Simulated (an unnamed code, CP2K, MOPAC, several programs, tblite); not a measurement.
**Al3Bi4B (ordering on zincblende) from semi-empirical methods to plane-wave DFT**

An ordered 8-atom cell of Al3Bi4B on the zincblende lattice (P-43m), relaxed with r2SCAN in the unnamed code, was computed with several methods. The symmetry is P-43m (No. 215, cubic); a = 6.168 Å in the conventional setting, 29.33 Å³ an atom. Around B lie 4 Bi at 2.47 Å; around Bi lie 1 B at 2.47 Å and 3 Al at 2.74 Å; around Al lie 4 Bi at 2.74 Å. Computed, not measured; no magnetism was allowed, and whether the structure is a known phase isn't checked.

```cif
data_structure
_symmetry_space_group_name_H-M 'P-43m'
_symmetry_Int_Tables_number 215
_cell_length_a 6.1675
_cell_length_b 6.1675
_cell_length_c 6.1675
_cell_angle_alpha 90.000
_cell_angle_beta 90.000
_cell_angle_gamma 90.000
_cell_volume 234.60
loop_
_atom_site_label
_atom_site_type_symbol
_atom_site_symmetry_multiplicity
_atom_site_Wyckoff_symbol
_atom_site_fract_x
_atom_site_fract_y
_atom_site_fract_z
_atom_site_occupancy
B1 B 1 a 0.00000 0.00000 0.00000 1
Bi1 Bi 4 e 0.23102 0.23102 0.23102 1
Al1 Al 3 c 0.50000 0.50000 0.00000 1
```

Gaps and times are for a single point on this cell; volume and bulk modulus come from each method's own relaxation or energy curve at fixed shape, which is too stiff where a cell has free coordinates or axes. Times are rough, from shared hosts (Arm Neoverse V2), and each method has its own mesh and cell size. A double dagger marks a value from a curve with shape and coordinates held. PM6 (MOPAC) and PM7 (MOPAC): levels, charges or heat of formation failed a check of plausibility, so no values are given. PM6 (MOPAC), PM7 (MOPAC), GFN1-xTB (tblite), GFN2-xTB (tblite) treat a cluster of cells at its zone centre, which samples few k points: where these miss a band edge, the gap comes out too large for that reason alone. Gaps from k meshes are read at a limited set of points (mesh, symmetry points, PBE's band edges), so each method's own least gap may be somewhat smaller. xTB and the PM methods were fitted mostly to molecules, and can miss a solid's gap by electronvolts. Minimal bases can be far off for gaps. d marks a direct gap, i an indirect one (no mark: not told apart), a dash a value that wasn't computed or didn't pass its checks.

| method | kind | gap (eV) | own volume (Å³/atom) | bulk modulus (GPa) | atoms computed | processor time |
| --- | --- | --- | --- | --- | --- | --- |
| GFN1-xTB (tblite) | tight binding | 0 | 31.18‡ | 45‡ | 64 | – |
| light PBE (260 eV, its own mesh) | light plane-wave | overlap 0.58 | – | – | 8 | 2.6 s |
| GFN2-xTB (tblite) | tight binding | 0 | – | – | 64 | – |
| PM6 (MOPAC) | semi-empirical | – | – | – | 64 | – |
| PBE | semilocal | overlap 0.56 | 30.08 | 44‡ | 8 | 9.5 s |
| PBE/SZV (CP2K) | small basis | 0 | 30.49‡ | 48‡ | 8 | – |
| r2SCAN | semilocal | overlap 0.44 | 29.33 | 50‡ | 8 | 20 s |
| PBE/DZVP (CP2K) | small basis | overlap 0.50 | 30.21‡ | 44‡ | 8 | – |
| PM7 (MOPAC) | semi-empirical | – | – | – | 64 | – |

Volumes against r2SCAN's: PBE +2.6 %.

With PBE and r2SCAN the bands overlap or touch, or nearly. Semilocal functionals can close a real gap, so this doesn't show a metal; small gaps of other methods may in turn close between the points read or with spin-orbit coupling, and the solid may be a semimetal.

Spin-orbit coupling is left out; in compounds of Pb, Bi, Tl or Hg it can lower a gap by up to about 1 eV, split its edges or invert the bands.
